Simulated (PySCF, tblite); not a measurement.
**C6H7NSe+ (doublet): geometry, infrared bands and EPR parameters**

What infrared bands and EPR parameters should C6H7NSe+ (doublet) (`C=C[C@@H]1C[Se+][C@H]1C#N`) show?

Computed with tblite 0.8.0 and PySCF 2.14.0, with density-fitted response routines of our own, on a single molecule in the gas phase. Atoms are numbered from 0 throughout.

### 1 The molecule as given

15 atoms, charge 1, multiplicity 2; geometry from: force field or distance geometry start.

Bonds of the start (Å): C0–C1 1.34, C1–C2 1.47, C2–C3 1.53, C3–Se4 1.97, Se4–C5 1.94, C5–C6 1.46, C6–N7 1.14, C5–C2 1.53, C0–H8 1.08, C0–H9 1.07, C1–H10 1.09, C2–H11 1.13, C3–H12 1.08, C3–H13 1.10, C5–H14 1.12.

### 2 Relaxing the molecule with GFN2-xTB

Job settings and geometry (Å):

```
{"job": {"kind": "relax", "xc": "GFN2-xTB", "basis": "xTB"}, "charge": 1, "multiplicity": 2}
C      2.343600    -0.077100    -0.267200
C      1.242300     0.334100     0.382200
C     -0.049200     0.101500    -0.280900
C     -0.958700     1.330800    -0.201100
Se    -1.700500     0.727900     1.516200
C     -0.918300    -0.794700     0.600400
C     -1.856100    -1.570000    -0.209000
N     -2.596400    -2.193100    -0.821100
H      2.197600    -0.536300    -1.237300
H      3.297700     0.072900     0.201700
H      1.275400     0.795900     1.363600
H      0.021200    -0.334800    -1.316800
H     -1.676400     1.352900    -1.004500
H     -0.352200     2.231800    -0.000500
H     -0.274500    -1.433900     1.252300
```

Run with:

```console
$ OMP_NUM_THREADS=1 python probes_run.py task.json out
```

This one command runs all jobs of the session in turn.

Log:

```text
step      E/eV     max force
  0    -596.49376    1.972
  1    -596.61055    1.529
  2    -596.65230    2.234
  3    -596.70909    1.360
  4    -596.76987    0.583
  5    -596.80979    0.474
  6    -596.82603    0.467
  7    -596.83742    0.253
  8    -596.84371    0.213
  9    -596.84936    0.255
 10    -596.85474    0.236
 11    -596.85955    0.234
 12    -596.86344    0.168
 13    -596.86641    0.178
 14    -596.86842    0.153
 15    -596.86954    0.082
 16    -596.87010    0.052
 17    -596.87047    0.049
 18    -596.87080    0.052
 19    -596.87109    0.040
 20    -596.87130    0.028
 21    -596.87141    0.021
 22    -596.87149    0.023
 23    -596.87158    0.025
 24    -596.87171    0.034
 25    -596.87189    0.035
 26    -596.87209    0.034
 27    -596.87229    0.033
 28    -596.87247    0.038
 29    -596.87264    0.040
 30    -596.87278    0.034
 31    -596.87288    0.030
 32    -596.87296    0.021
 33    -596.87303    0.026
 34    -596.87311    0.022
 35    -596.87318    0.027
 36    -596.87324    0.022
 37    -596.87331    0.027
 38    -596.87337    0.026
 39    -596.87344    0.023
 40    -596.87350    0.019
 41    -596.87355    0.019
 42    -596.87360    0.019
 43    -596.87366    0.018
 44    -596.87371    0.022
 45    -596.87377    0.018
 46    -596.87382    0.016
 47    -596.87386    0.014
 48    -596.87389    0.015
 49    -596.87394    0.018
 50    -596.87400    0.030
 51    -596.87410    0.035
 52    -596.87420    0.028
 53    -596.87430    0.025
 54    -596.87441    0.024
 55    -596.87451    0.025
 56    -596.87458    0.018
 57    -596.87464    0.015
 58    -596.87467    0.015
 59    -596.87470    0.016
 60    -596.87473    0.012
 61    -596.87474    0.008
```

Hardware: 1 thread of Arm Neoverse V1, shared host.

Step by step: (not every step is listed)

| step | energy from step 0 (eV) | largest force (eV/Å) |
| --- | --- | --- |
| 0 | 0.0000 | 1.9724 |
| 1 | -0.1168 | 1.5288 |
| 2 | -0.1585 | 2.2336 |
| 3 | -0.2153 | 1.3600 |
| 4 | -0.2761 | 0.5835 |
| 5 | -0.3160 | 0.4745 |
| 6 | -0.3323 | 0.4667 |
| 7 | -0.3437 | 0.2528 |
| 8 | -0.3500 | 0.2126 |
| 12 | -0.3697 | 0.1684 |
| 16 | -0.3763 | 0.0518 |
| 20 | -0.3775 | 0.0284 |
| 24 | -0.3780 | 0.0341 |
| 28 | -0.3787 | 0.0381 |
| 32 | -0.3792 | 0.0210 |
| 36 | -0.3795 | 0.0222 |
| 40 | -0.3797 | 0.0193 |
| 44 | -0.3800 | 0.0221 |
| 48 | -0.3801 | 0.0152 |
| 52 | -0.3804 | 0.0280 |
| 56 | -0.3808 | 0.0179 |
| 57 | -0.3809 | 0.0150 |
| 58 | -0.3809 | 0.0147 |
| 59 | -0.3809 | 0.0157 |
| 60 | -0.3810 | 0.0124 |
| 61 | -0.3810 | 0.0082 |

Distances of close pairs at the start and the end, largest changes first:

| bond | before (Å) | after (Å) | change (Å) |
| --- | --- | --- | --- |
| Se4–C5 | 1.941 | 1.990 | +0.049 |
| C2–H11 | 1.126 | 1.093 | -0.034 |
| C1–C2 | 1.470 | 1.502 | +0.032 |
| C2–C5 | 1.528 | 1.553 | +0.025 |
| C5–C6 | 1.461 | 1.437 | -0.025 |
| C5–H14 | 1.117 | 1.095 | -0.022 |
| C0–C1 | 1.343 | 1.322 | -0.021 |
| C3–H12 | 1.078 | 1.092 | +0.015 |

The next job starts from the end point, and lists it.

### 3 Harmonic vibrations with GFN2-xTB

Job settings and geometry (Å):

```
{"job": {"kind": "ir", "xc": "GFN2-xTB", "basis": "xTB"}, "charge": 1, "multiplicity": 2}
C      2.394598    -0.098804    -0.295413
C      1.276106     0.263361     0.309123
C     -0.091518     0.119555    -0.295892
C     -0.950584     1.381647    -0.151293
Se    -1.905861     0.730892     1.442092
C     -0.947241    -0.803958     0.613612
C     -1.833997    -1.648670    -0.137306
N     -2.523712    -2.306105    -0.762272
H      2.404726    -0.556910    -1.271467
H      3.357070     0.060369     0.161844
H      1.282227     0.682843     1.309965
H     -0.008682    -0.241672    -1.323613
H     -1.652804     1.528607    -0.974599
H     -0.406380     2.311360     0.015283
H     -0.398360    -1.414525     1.338024
```

Log:

```text
mode    cm-1     km/mol
  1      43.5      1.13
  2      71.8      0.43
  3     124.8      4.60
  4     139.5      3.38
  5     288.2      1.82
  6     313.6      2.23
  7     331.8      2.73
  8     391.9      2.00
  9     464.7     14.00
 10     516.5      8.65
 11     560.4     38.00
 12     609.1     65.64
 13     692.1     17.71
 14     753.1      2.36
 15     884.1     36.95
 16     888.2     34.99
 17     936.7      1.90
 18     971.9     43.11
 19     979.4      8.96
 20     991.5      6.11
 21    1017.9      4.96
 22    1033.6      1.17
 23    1111.8     22.12
 24    1144.9      2.37
 25    1161.1      5.32
 26    1211.7      9.32
 27    1238.7      2.40
 28    1273.3     26.45
 29    1371.3     51.14
 30    1373.5     41.79
 31    1587.2     71.18
 32    2396.6    141.95
 33    2923.8      5.50
 34    2962.7      8.03
 35    2979.6      1.30
 36    2989.8      8.36
 37    3021.4     11.46
 38    3096.0     43.83
 39    3125.0      7.86
```

Which atoms move in the most intense modes:

| cm⁻¹ | km/mol | atoms |
| --- | --- | --- |
| 560 | 38.0 | C5 25 %, C3 24 %, H9 11 % |
| 609 | 65.6 | H9 24 %, C1 18 %, C5 15 %, H8 15 % |
| 972 | 43.1 | H8 31 %, H13 17 %, H10 16 % |
| 1371 | 51.1 | H13 42 %, H12 40 % |
| 1374 | 41.8 | H9 38 %, H8 37 % |
| 1587 | 71.2 | C1 49 %, C0 44 % |
| 2397 | 141.9 | C6 59 %, N7 40 % |
| 3096 | 43.8 | H8 56 %, H9 39 % |

### 4 EPR parameters: B3LYP/def2-TZVP-core+pcH-1

The job, as its differences from that of step 3:

```diff
@@ -1,2 +1,2 @@
-{"job": {"kind": "ir", "xc": "GFN2-xTB", "basis": "xTB"}, "charge": 1, "multiplicity": 2}
+{"job": {"kind": "epr", "basis": "pcH-1"}, "charge": 1, "multiplicity": 2}
 C      2.394598    -0.098804    -0.295413
```

Level: UKS B3LYP, def2-TZVP-core on Se, pcH-1 on C H N, non-relativistic, mean-field spin-orbit, GIAO.

Log:

```text
UKS, coarse grid
  cycle   1  E = -2688.66745685  |g| = 1.55e+00
  cycle   2  E = -2687.38020167  |g| = 1.71e+00
  cycle   3  E = -2688.14652109  |g| = 1.21e+00
  cycle   4  E = -2688.79198341  |g| = 3.01e-01
  cycle   5  E = -2688.62144116  |g| = 5.11e-01
  cycle   6  E = -2688.81947815  |g| = 1.67e-01
  cycle   7  E = -2688.83084233  |g| = 1.01e-01
  cycle   8  E = -2688.83689659  |g| = 5.03e-02
  cycle   9  E = -2688.83837401  |g| = 2.12e-02
  cycle  10  E = -2688.83866602  |g| = 5.22e-03
  cycle  11  E = -2688.83869550  |g| = 2.74e-03
  cycle  12  E = -2688.83870433  |g| = 1.66e-03
  cycle  13  E = -2688.83871024  |g| = 8.48e-04
UKS, final grid
  cycle   1  E = -2688.83870939  |g| = 8.59e-04
  cycle   2  E = -2688.83871445  |g| = 1.78e-03
  cycle   3  E = -2688.83871697  |g| = 5.94e-04
  cycle   4  E = -2688.83871750  |g| = 5.54e-04
  cycle   5  E = -2688.83872944  |g| = 6.11e-04
  cycle   6  E = -2688.83873031  |g| = 2.65e-04
  cycle   7  E = -2688.83873035  |g| = 1.36e-04
  cycle   8  E = -2688.83873034  |g| = 6.30e-05
  cycle   9  E = -2688.83873038  |g| = 3.93e-05
  cycle  10  E = -2688.83873040  |g| = 2.66e-05
  cycle  11  E = -2688.83873040  |g| = 1.61e-05
E = -2688.83873040 Eh   <S^2> = 0.7536 (exact 0.7500)
g shifts (ppm)      1          2          3
  rmc          -254       -254       -254
  gc            -20         54         47
  oz_so       -3340     117290     177992
  total       -3457     117189     177869
hyperfine (MHz)  atom isotope    a_iso     a_fc   dipolar eigenvalues
    0   13C       0.68       0.12     -1.75     -1.09      2.85
    1   13C      -2.14      -0.67     -2.72     -0.79      3.51
    2   13C       1.61       1.55     -1.41     -0.45      1.87
    3   13C     -11.60     -13.26     -5.49     -3.16      8.65
    4  77Se      30.52       7.41   -430.86   -406.54    837.40
    5   13C     -11.81     -12.91     -3.08     -0.21      3.29
    6   13C      24.66      24.19     -2.80     -2.32      5.11
    7   14N      -0.08       0.24     -1.09     -0.75      1.84
    8    1H       1.70       1.70     -0.95     -0.60      1.55
    9    1H       1.36       1.40     -1.05     -0.66      1.70
   10    1H       3.76       3.95     -3.36     -1.07      4.44
   11    1H      -2.79      -2.92     -1.75     -1.23      2.98
   12    1H     101.47     101.37     -4.79     -2.32      7.11
   13    1H      52.25      52.01     -4.31     -2.25      6.56
   14    1H      32.40      32.23     -2.96     -2.51      5.46
```

Wall time 4.7 min (1 thread of Arm Neoverse V1, shared host); peak memory 1.4 GiB.

Principal g values 1.99886, 2.11951, 2.18019; g(iso) = 2.09952, against 2.00232 for a free electron.

Hyperfine couplings, nucleus by nucleus at this fixed geometry (no averaging over rotations):

| nuclei | isotope | a(iso) (MHz) | a(iso) (G, at g = 2.0023) | largest dipolar term (MHz) |
| --- | --- | --- | --- | --- |
| H12 | 1H | 101.5 | 36.2 | 7.1 |
| H13 | 1H | 52.3 | 18.6 | 6.6 |
| H14 | 1H | 32.4 | 11.6 | 5.5 |
| Se4 | 77Se | 30.5 | 10.9 | 837.4 |
| C6 | 13C | 24.7 | 8.8 | 5.1 |
| C5 | 13C | -11.8 | -4.2 | 3.3 |
| C3 | 13C | -11.6 | -4.1 | 8.6 |
| H10 | 1H | 3.8 | 1.3 | 4.4 |
| H11 | 1H | -2.8 | -1.0 | 3.0 |
| C1 | 13C | -2.1 | -0.8 | 3.5 |
| H8 | 1H | 1.7 | 0.6 | 1.5 |
| C2 | 13C | 1.6 | 0.6 | 1.9 |
| H9 | 1H | 1.4 | 0.5 | 1.7 |
| C0 | 13C | 0.7 | 0.2 | 2.8 |

Mulliken spin populations:

C0 0.02; C1 0.02; C2 0.01; C3 -0.03; Se4 0.93; C5 -0.04; C6 0.01; N7 0.02; H8 0.00; H9 0.00; H10 0.00; H11 0.00; H12 0.04; H13 0.02; H14 0.01

In first order the couplings over 0.8 MHz of 1H give 128 distinct lines over 69.8 G.

The fields below are evaluated on a grid from the run's orbitals.

ELF in a plane through or near 5 of the atoms.

Values, 10 rows by 14 columns:
```
0.00 0.00 0.00 0.00 0.00 0.00 0.00 0.00 0.00 0.00 0.00 0.00 0.00 0.00
0.00 0.00 0.00 0.00 0.00 0.00 0.01 0.04 0.00 0.00 0.00 0.00 0.00 0.00
0.00 0.00 0.00 0.00 0.00 0.00 0.97 0.99 0.16 0.02 0.00 0.00 0.00 0.00
0.00 0.00 0.00 0.01 0.16 0.03 0.53 0.95 0.45 0.24 0.13 0.02 0.00 0.00
0.00 0.00 0.08 0.25 0.65 0.71 0.61 0.90 0.40 0.15 0.11 0.01 0.00 0.00
0.00 0.01 0.90 0.97 0.32 0.76 0.80 0.37 0.57 0.39 0.31 0.07 0.00 0.00
0.00 0.00 0.29 0.47 0.61 0.42 0.05 0.08 0.54 0.36 0.83 0.51 0.06 0.00
0.00 0.00 0.00 0.02 0.09 0.08 0.00 0.01 0.37 0.73 0.73 0.82 0.14 0.00
0.00 0.00 0.00 0.00 0.00 0.00 0.00 0.00 0.04 0.18 0.44 0.29 0.00 0.00
0.00 0.00 0.00 0.00 0.00 0.00 0.00 0.00 0.00 0.00 0.00 0.00 0.00 0.00
```
The map spans 11.8 Å across and 9.9 Å up, centred on the molecule. Atoms in the plane (x, y in Å): C0 (-2.4, -0.5), C2 (0.1, 0.1), C3 (0.7, 1.5), C6 (2.1, -1.3), H13 (0.0, 2.3).

On the surface of density 0.002 e/bohr³ the electrostatic potential runs from 1.45 V near N7 to 6.28 V near H10.

The spin density lies nearest to Se4 79 %.

### 5 What came out

| quantity | value |
| --- | --- |
| strongest single infrared mode (GFN2-xTB) | 2397 cm⁻¹, 142 km/mol |
| zero-point energy (GFN2-xTB) | 68.6 kcal/mol |
| g(iso) (B3LYP) | 2.09952 |
| ⟨S²⟩ | 0.754 (exact 0.75) |
| largest a(iso) | 1H on H12, 101.5 MHz |

**Reading.** Over 61 steps the energy fell by 0.381 eV; of the close pairs, Se4–C5 changed most, 1.941 to 1.990 Å. No mode is imaginary among the 39: a minimum at this level. The strongest single mode, at 2397 cm⁻¹, moves mainly C6 and N7. Unscaled tight-binding wavenumbers are off by several per cent, some by more. Its intensities can rank the bands wrongly. Se4 carries the largest spin population, 0.93 e. The isotropic g lies 97.2 ppt above the free-electron value. The hyperfine terms hold no scalar relativity, which the heavier nuclei need. These values are for one conformer; the search (at its own cheap level) found 2 more, at 0.22, 0.84 kcal/mol, and measured spectra average over such forms.
